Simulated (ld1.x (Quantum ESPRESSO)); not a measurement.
# Se: generating and testing a TM potential

Task: generate the file, and judge it by its errors in other configurations, its logarithmic derivatives, its ghosts and its cutoff.

Program: ld1.x (Quantum ESPRESSO) 7.5. Reference atom: PBE, scalar-relativistic, spherical and spin-unpolarised. All values are calculated.

### 1 Starting point

The settings as typed:

| Quantity | Value |
| --- | --- |
| element | selenium (Se, Z = 34) |
| type | norm-conserving Troullier–Martins (Kleinman–Bylander form) |
| frozen core | [Ar] |
| valence charge | 16 |
| reference configuration | 3d10 4s2 4p4 |
| partial waves | 4s (bound): rc 1.45 bohr; 4p (bound): rc 1.95 bohr; 3d (bound): rc 1.00 bohr |
| local potential | the d channel |
| core correction | not asked for |

The outer shells as boxes (Hund's rule for the drawing; the calculation is spin-unpolarised):

```
[Ar] core
3d [↑↓][↑↓][↑↓][↑↓][↑↓]
4s [↑↓]
4p [↑↓][↑ ][↑ ]
```

The nodes and maxima of the atom's own shells, from an earlier all-electron run, set the scale for the radii.

All-electron outer shells of the reference configuration (PBE, scalar-relativistic, ld1.x):

```json
{"shell": "3s", "level (eV)": "-213.51", "outermost node (bohr)": "0.24", "outermost maximum (bohr)": "0.50"}
{"shell": "3p", "level (eV)": "-152.98", "outermost node (bohr)": "0.21", "outermost maximum (bohr)": "0.50"}
{"shell": "3d", "level (eV)": "-53.12", "outermost node (bohr)": "–", "outermost maximum (bohr)": "0.45"}
{"shell": "4s", "level (eV)": "-17.29", "outermost node (bohr)": "0.70", "outermost maximum (bohr)": "1.51"}
{"shell": "4p", "level (eV)": "-6.51", "outermost node (bohr)": "0.74", "outermost maximum (bohr)": "1.82"}
```

### 2 Generation

File Se.in:

```
 &input
   title='Se', zed=34., rel=1, dft='PBE', iswitch=3,
   config='[Ar] 3d10 4s2 4p4',
   nld=3, rlderiv=2.15, eminld=-6.0, emaxld=5.0, deld=0.02
 /
 &inputp
   pseudotype=2, tm=.true., lloc=2,
   nlcc=.false.,
   file_pseudopw='Se.UPF', file_wfcaegen='ae.wfc', file_wfcncgen='nc.wfc', file_beta='beta', file_chi='chi'
 /
3
4S  1  0   2.00   0.00  1.45  1.45  0.0
4P  2  1   4.00   0.00  1.95  1.95  0.0
3D  3  2  10.00   0.00  1.00  1.00  0.0
 &test
   configts(1)='3d10 4s2 4p4'
 /
```

The run is started by

```console
ld1.x < Se.in > Se.out
```

What the program wrote to Se.out (without the banner and most projector matrices):

```text
     Program LD1 v.7.5
     --------------------------- All-electron run ----------------------------

     Se
     scalar relativistic calculation

     atomic number is 34.00
     dft =PBE   lsd =0 sic =0 latt =0  beta=0.20 tr2=1.0E-14
     Exchange-correlation= PBE
                           (   1   4   3   4   0   0   0)
     mesh =1211 r(mesh) =  99.34906 a.u. xmin = -7.00 dx = 0.01250
     1 Ry =  13.60569312 eV, c = 137.03599908

     n l     nl                  e(Ry)          e(Ha)          e(eV)
     1 0     1S 1( 2.00)      -919.1109      -459.5554    -12505.1404
     2 0     2S 1( 2.00)      -118.1270       -59.0635     -1607.1992
     2 1     2P 1( 6.00)      -103.8987       -51.9494     -1413.6139
     3 0     3S 1( 2.00)       -15.6929        -7.8465      -213.5132
     3 1     3P 1( 6.00)       -11.2438        -5.6219      -152.9802
     3 2     3D 1(10.00)        -3.9046        -1.9523       -53.1252
     4 0     4S 1( 2.00)        -1.2706        -0.6353       -17.2871
     4 1     4P 1( 4.00)        -0.4786        -0.2393        -6.5114

     final scf error:  7.2E-15 reached in  37 iterations

     Etot =   -4859.930912 Ry,   -2429.965456 Ha,  -66122.728588 eV

     Ekin =    4959.210068 Ry,    2479.605034 Ha,   67473.490323 eV
     Encl =  -11716.142983 Ry,   -5858.071491 Ha, -159406.246009 eV
     Eh   =    2072.608841 Ry,    1036.304420 Ha,   28199.279851 eV
     Exc  =    -175.606838 Ry,     -87.803419 Ha,   -2389.252753 eV

     normalization and overlap integrals

     s(1S/1S) =  1.000000  <r> =   0.0441  <r2> =    0.0026  r(max) =   0.0287
     s(2S/2S) =  1.000000  <r> =   0.1959  <r2> =    0.0453  r(max) =   0.1651
     s(2P/2P) =  1.000000  <r> =   0.1711  <r2> =    0.0359  r(max) =   0.1318
     s(3S/3S) =  1.000000  <r> =   0.5740  <r2> =    0.3794  r(max) =   0.5021
     s(3P/3P) =  1.000000  <r> =   0.5896  <r2> =    0.4078  r(max) =   0.5021
     s(3D/3D) =  1.000000  <r> =   0.6306  <r2> =    0.4978  r(max) =   0.4544
     s(4S/4S) =  1.000000  <r> =   1.7954  <r2> =    3.7077  r(max) =   1.5085
     s(4P/4P) =  1.000000  <r> =   2.3024  <r2> =    6.2781  r(max) =   1.8196

     ------------------------ End of All-electron run ------------------------

     --------------------- Generating NC pseudopotential ---------------------

      Generating local pot.: lloc=2, matching radius rcloc =   1.0000

      Wfc   4S  rcut= 1.453  Using Troullier-Martins method

      Wfc   4P  rcut= 1.961  Using Troullier-Martins method

     ------------------- End of pseudopotential generation -------------------

     [... the all-electron block is printed once more ...]


     Computing logarithmic derivative in   2.15418
     Computing logarithmic derivative in   2.15418
     Computing the partial wave expansion
     R is outside the sphere for l=    0 j= 0.00
     R is outside the sphere for l=    1 j= 0.00
       no projector for channel:   2

     ---------------------- Testing the pseudopotential ----------------------

     Se
     scalar relativistic calculation

     atomic number is 34.00   valence charge is 16.00
     dft =PBE   lsd =0 sic =0 latt =0  beta=0.20 tr2=1.0E-14
     mesh =1211 r(mesh) =  99.34906 xmin = -7.00 dx = 0.01250

     n l     nl             e AE (Ry)        e PS (Ry)    De AE-PS (Ry)
     3 2     3D   1(10.00)       -3.90463       -3.90466        0.00004
     1 0     4S   1( 2.00)       -1.27058       -1.27059        0.00001
     2 1     4P   1( 4.00)       -0.47858       -0.47858        0.00000

     eps = 9.9E-15  iter = 46

     Etot =   -4859.930912 Ry,   -2429.965456 Ha,  -66122.728588 eV
     Etotps =  -256.056484 Ry,    -128.028242 Ha,   -3483.825941 eV

     Ekin =     310.331804 Ry,     155.165902 Ha,    4222.279291 eV
     Encl =    -764.494680 Ry,    -382.247340 Ha,  -10401.480013 eV
     Ehrt =     220.900277 Ry,     110.450139 Ha,    3005.501382 eV
     Ecxc =     -27.952216 Ry,     -13.976108 Ha,    -380.309268 eV
     Epseu=       5.158331 Ry,       2.579165 Ha,      70.182667 eV

     ---------------------- End of pseudopotential test ----------------------
```

Wall time 1.6 s (1 thread of Neoverse-V2, shared host). (Generation and the later configuration tests together.)

Partial waves on a coarse radial grid (AE all-electron, PS pseudo):

```tsv
r (bohr)	4p AE	4p PS
0.098	0.1892	0.0042
0.195	0.0336	0.0167
0.292	-0.1911	0.0374
0.390	-0.3025	0.0665
0.488	-0.2920	0.1036
0.585	-0.2042	0.1477
0.682	-0.0791	0.1987
0.780	0.0582	0.2563
0.878	0.1908	0.3186
0.975	0.3090	0.3829
1.072	0.4109	0.4476
1.170	0.4965	0.5104
1.268	0.5654	0.5677
1.365	0.6183	0.6164
1.463	0.6579	0.6556
1.560	0.6851	0.6837
1.658	0.7020	0.7015
1.755	0.7099	0.7098
1.852	0.7104	0.7104
1.950	0.7047	0.7047
2.047	0.6940	0.6940
2.145	0.6793	0.6793
2.242	0.6616	0.6616
2.340	0.6413	0.6413
2.438	0.6193	0.6193
2.535	0.5963	0.5963
```

### 3 Configuration tests

File Se.test.in:

```
 &input
   title='Se', zed=34., rel=1, dft='PBE', iswitch=2,
   config='[Ar] 3d10 4s2 4p4'
 /
 &test
   file_pseudo='Se.UPF', nconf=8,
   configts(1)='3d10 4s2 4p4',
   configts(2)='3d10 4s2 4p3',
   configts(3)='3d10 4s2 4p2',
   configts(4)='3d10 4s2 4p1',
   configts(5)='3d10 4s2 4p4.3',
   configts(6)='3d9 4s2 4p4',
   configts(7)='3d9 4s2 4p5',
   configts(8)='3d10 4s1 4p4'
 /
```

The run is started by

```console
ld1.x < Se.test.in > Se.test.out
```

Se.test.out, the pseudopotential blocks:

```text
     ---------------------- Testing the pseudopotential ----------------------

     Se
     scalar relativistic calculation

     atomic number is 34.00   valence charge is 16.00
     dft =PBE   lsd =0 sic =0 latt =0  beta=0.20 tr2=1.0E-14
     mesh =1211 r(mesh) =  99.34906 xmin = -7.00 dx = 0.01250

     n l     nl             e AE (Ry)        e PS (Ry)    De AE-PS (Ry)
     3 2     3D   1(10.00)       -3.90463       -3.90466        0.00004
     1 0     4S   1( 2.00)       -1.27058       -1.27059        0.00001
     2 1     4P   1( 4.00)       -0.47858       -0.47858        0.00000

     eps = 9.7E-15  iter = 46

     Etot =   -4859.930912 Ry,   -2429.965456 Ha,  -66122.728588 eV
     Etotps =  -256.056484 Ry,    -128.028242 Ha,   -3483.825941 eV

     Ekin =     310.331804 Ry,     155.165902 Ha,    4222.279291 eV
     Encl =    -764.494680 Ry,    -382.247340 Ha,  -10401.480013 eV
     Ehrt =     220.900277 Ry,     110.450139 Ha,    3005.501382 eV
     Ecxc =     -27.952216 Ry,     -13.976108 Ha,    -380.309268 eV
     Epseu=       5.158331 Ry,       2.579165 Ha,      70.182667 eV

     ---------------------- End of pseudopotential test ----------------------

     ---------------------- Testing the pseudopotential ----------------------

     Se
     [...]
     n l     nl             e AE (Ry)        e PS (Ry)    De AE-PS (Ry)
     3 2     3D   1(10.00)       -4.67522       -4.66929       -0.00593  !
     1 0     4S   1( 2.00)       -1.97407       -1.97348       -0.00059
     2 1     4P   1( 3.00)       -1.13236       -1.13207       -0.00029

     eps = 9.9E-15  iter = 33

     Etot =   -4859.133820 Ry,   -2429.566910 Ha,  -66111.883602 eV
     Etotps =  -255.259388 Ry,    -127.629694 Ha,   -3472.980894 eV
     dEtot_ae =       0.797092 Ry
     dEtot_ps =       0.797096 Ry,   Delta E=      -0.000004 Ry

     [...]
     ---------------------- End of pseudopotential test ----------------------

     ---------------------- Testing the pseudopotential ----------------------

     Se
     [...]
     n l     nl             e AE (Ry)        e PS (Ry)    De AE-PS (Ry)
     3 2     3D   1(10.00)       -5.57233       -5.55619       -0.01615  !
     1 0     4S   1( 2.00)       -2.76610       -2.76441       -0.00168
     2 1     4P   1( 2.00)       -1.87154       -1.87063       -0.00091

     eps = 3.2E-15  iter = 45

     Etot =   -4857.638255 Ry,   -2428.819128 Ha,  -66091.535400 eV
     Etotps =  -253.764154 Ry,    -126.882077 Ha,   -3452.637208 eV
     dEtot_ae =       2.292657 Ry
     dEtot_ps =       2.292330 Ry,   Delta E=       0.000327 Ry

     [...]
     ---------------------- End of pseudopotential test ----------------------

     ---------------------- Testing the pseudopotential ----------------------

     Se
     [...]
     n l     nl             e AE (Ry)        e PS (Ry)    De AE-PS (Ry)
     3 2     3D   1(10.00)       -6.57383       -6.54299       -0.03084  !
     1 0     4S   1( 2.00)       -3.62504       -3.62154       -0.00350
     2 1     4P   1( 1.00)       -2.67637       -2.67426       -0.00212

     eps = 7.0E-15  iter = 46

     Etot =   -4855.369484 Ry,   -2427.684742 Ha,  -66060.667194 eV
     Etotps =  -251.496473 Ry,    -125.748236 Ha,   -3421.783833 eV
     dEtot_ae =       4.561428 Ry
     dEtot_ps =       4.560011 Ry,   Delta E=       0.001418 Ry

     [...]
     ---------------------- End of pseudopotential test ----------------------

     ---------------------- Testing the pseudopotential ----------------------

     Se
     [...]
     n l     nl             e AE (Ry)        e PS (Ry)    De AE-PS (Ry)
     3 2     3D   1(10.00)       -3.70386       -3.70490        0.00104
     1 0     4S   1( 2.00)       -1.08231       -1.08241        0.00010
     2 1     4P   1( 4.30)       -0.30396       -0.30400        0.00004

     eps = 5.7E-15  iter = 48

     Etot =   -4860.047981 Ry,   -2430.023990 Ha,  -66124.321392 eV
     Etotps =  -256.173578 Ry,    -128.086789 Ha,   -3485.419094 eV
     dEtot_ae =      -0.117069 Ry
     dEtot_ps =      -0.117095 Ry,   Delta E=       0.000026 Ry

     [...]
     ---------------------- End of pseudopotential test ----------------------

     ---------------------- Testing the pseudopotential ----------------------

     Se
     [...]
     n l     nl             e AE (Ry)        e PS (Ry)    De AE-PS (Ry)
     3 2     3D   1( 9.00)       -5.56130       -5.63299        0.07169  !
     1 0     4S   1( 2.00)       -2.17655       -2.16997       -0.00658  !
     2 1     4P   1( 4.00)       -1.26842       -1.25899       -0.00943  !

     eps = 6.2E-15  iter = 61

     Etot =   -4855.220307 Ry,   -2427.610154 Ha,  -66058.637544 eV
     Etotps =  -251.307840 Ry,    -125.653920 Ha,   -3419.217355 eV
     dEtot_ae =       4.710605 Ry
     dEtot_ps =       4.748643 Ry,   Delta E=      -0.038039 Ry

     [...]
     ---------------------- End of pseudopotential test ----------------------

     ---------------------- Testing the pseudopotential ----------------------

     Se
     [...]
     n l     nl             e AE (Ry)        e PS (Ry)    De AE-PS (Ry)
     3 2     3D   1( 9.00)       -4.75108       -4.83576        0.08468  !
     1 0     4S   1( 2.00)       -1.43513       -1.43271       -0.00242
     2 1     4P   1( 5.00)       -0.57288       -0.56787       -0.00502  !

     eps = 8.6E-15  iter = 64

     Etot =   -4856.133039 Ry,   -2428.066519 Ha,  -66071.055886 eV
     Etotps =  -252.213542 Ry,    -126.106771 Ha,   -3431.540050 eV
     dEtot_ae =       3.797874 Ry
     dEtot_ps =       3.842942 Ry,   Delta E=      -0.045069 Ry

     [...]
     ---------------------- End of pseudopotential test ----------------------

     ---------------------- Testing the pseudopotential ----------------------

     Se
     [...]
     n l     nl             e AE (Ry)        e PS (Ry)    De AE-PS (Ry)
     3 2     3D   1(10.00)       -4.79328       -4.78766       -0.00562  !
     1 0     4S   1( 1.00)       -2.03685       -2.03553       -0.00132
     2 1     4P   1( 4.00)       -1.18268       -1.18200       -0.00069

     eps = 2.9E-15  iter = 54

     Etot =   -4858.285861 Ry,   -2429.142930 Ha,  -66100.346523 eV
     Etotps =  -254.411845 Ry,    -127.205922 Ha,   -3461.449490 eV
     dEtot_ae =       1.645051 Ry
     dEtot_ps =       1.644639 Ry,   Delta E=       0.000413 Ry

     [...]
     ---------------------- End of pseudopotential test ----------------------
```

Excitation and ionisation energies from 3d10 4s2 4p4, with the error of the potential.

```csv
valence configuration,charge,ΔE all-electron (eV),error AE − PS (meV)
3d10 4s2 4p3,+1,10.845,-0.1
3d10 4s2 4p2,+2,31.193,+4.4
3d10 4s2 4p1,+3,62.061,+19
3d10 4s2 4p4.3,-0.3,-1.593,+0.4
3d9 4s2 4p4,+1,64.091,-518
3d9 4s2 4p5,0,51.673,-613
3d10 4s1 4p4,+1,22.382,+5.6
```

### 4 Logarithmic derivatives

Taken from the files of the generation run. The phase is arctan(r·u′/u) with u = r·R, unwrapped, with energies in Ry. A pole is an energy at which the radial function vanishes at the test radius. The pseudo phase is shifted by a multiple of π to meet the all-electron one at the reference energy. Levels narrower than the energy grid can be missing from the poles. The last column is the largest difference on the grid between −1 and +1 Ry.

```tsv
channel	radius (bohr)	reference (Ry)	poles AE	poles PS	window around the reference with phases within 0.05 rad (Ry)	largest difference near zero (rad)
s	2.15	-1.27	0.26	0.22	below 2.3	0.009
p	2.15	-0.48	1.75	1.70	below 4.4	0.003
d	2.15	-3.90	-3.88, 4.32	-3.88, 4.64	below 0.7	0.059
```

Phases (rad) along the scan:

```tsv
E (Ry)	d AE	d PS	s AE	s PS
-6.00	1.379	1.379	1.345	1.344
-5.48	1.369	1.369	1.328	1.328
-4.96	1.357	1.357	1.307	1.307
-4.44	1.336	1.336	1.280	1.279
-3.92	-0.694	-0.697	1.242	1.240
-3.40	-1.796	-1.795	1.183	1.182
-2.88	-1.824	-1.824	1.082	1.080
-2.36	-1.851	-1.851	0.864	0.861
-1.84	-1.884	-1.883	0.213	0.209
-1.32	-1.928	-1.926	-0.881	-0.882
-0.80	-1.991	-1.987	-1.314	-1.315
-0.28	-2.090	-2.082	-1.480	-1.482
0.24	-2.271	-2.251	-1.569	-1.574
0.76	-2.661	-2.601	-1.629	-1.638
1.28	-3.428	-3.309	-1.678	-1.694
1.80	-4.076	-3.993	-1.724	-1.752
2.32	-4.374	-4.324	-1.773	-1.826
2.84	-4.522	-4.487	-1.832	-1.950
3.36	-4.611	-4.582	-1.911	-2.253
3.88	-4.672	-4.646	-2.033	-3.401
4.40	-4.720	-4.694	-2.254	-4.327
4.92	-4.760	-4.733	-2.719	-4.577
```

### 5 Cutoff and ghost test in a Bessel basis

A separate test, outside the generator: the pseudo-atom's Hamiltonian at the reference potential is diagonalised in spherical Bessel functions j_l(qr) that vanish at 20 bohr, with q² up to the cutoff.

All-electron valence levels (Ry): 4s -1.2706, 4p -0.4786, 3d -3.9046. The lowest levels of each channel (Ry) by cutoff; the last column sums, over occupied levels, occupation times the distance from the level at 400 Ry. A positive value at high cutoff is not a bound level.

```tsv
cutoff (Ry)	s #1	s #2	p #1	p #2	d #1	f #1	Σ f·Δε (mRy)
8	-1.4142	-0.1435	-0.4735	0.0285	0.0647	0.1158	39997.7
15	-4.2787	-1.2450	-0.4756	0.0284	0.0625	0.1158	39730.6
25	-14.8073	-1.2603	-0.4783	0.0284	0.0553	0.1158	39617.1
40	-27.7617	-1.2679	-1.0983	-0.4778	-0.0278	0.1158	38773.8
55	-34.0920	-1.2703	-6.1875	-0.4786	-0.2920	0.1158	36123.3
90	-39.5720	-1.2705	-12.7526	-0.4786	-1.7240	0.1158	21803.5
120	-40.9300	-1.2706	-15.3126	-0.4786	-2.9034	0.1158	10008.8
180	-41.3998	-1.2706	-16.5339	-0.4786	-3.8133	0.1158	909.7
260	-41.4062	-1.2706	-16.6332	-0.4786	-3.9034	0.1158	9.3
400	-41.4117	-1.2706	-16.6365	-0.4786	-3.9043	0.1158	0.0
```

The sum stays within 10 mRy from 260 Ry and within 1 mRy only somewhere over 300 Ry. The sum leaves out empty levels, which can need more. Ghost test: ghost states, bound below the all-electron valence or empty levels of the same l: s at -563.4 eV, p at -226.4 eV.

### 6 What came out

```
                                                quantity                             value
               cutoffs for 10 and 1 mRy, occupied levels            260 Ry and over 300 Ry
                                            bound ghosts  s at -563.43 eV, p at -226.35 eV
                            largest test error (AE − PS)         -613 meV, for 3d9 4s2 4p5
largest phase difference near zero energy, channels read                         0.059 rad
```

In words: It has a bound ghost (s, p), a state that the atom doesn't have, and that rules the file out. The worst unpolarised test, 3d9 4s2 4p5, is off by 613 meV on 51.7 eV; by total energies transferability rates as poor. That test lies far up in energy; among those under 40 eV, nearer to bonding, the largest error is 5.6 meV. It counts as very hard, with 260 Ry needed at the looser tolerance. The tighter tolerance needs over 300 Ry, and converged work needs a cutoff nearer that. The slowest occupied level is 3d: taken alone it needs 260 Ry to come within 1 mRy, against 50 Ry for 4s. All of this concerns the isolated atom, not yet a solid.
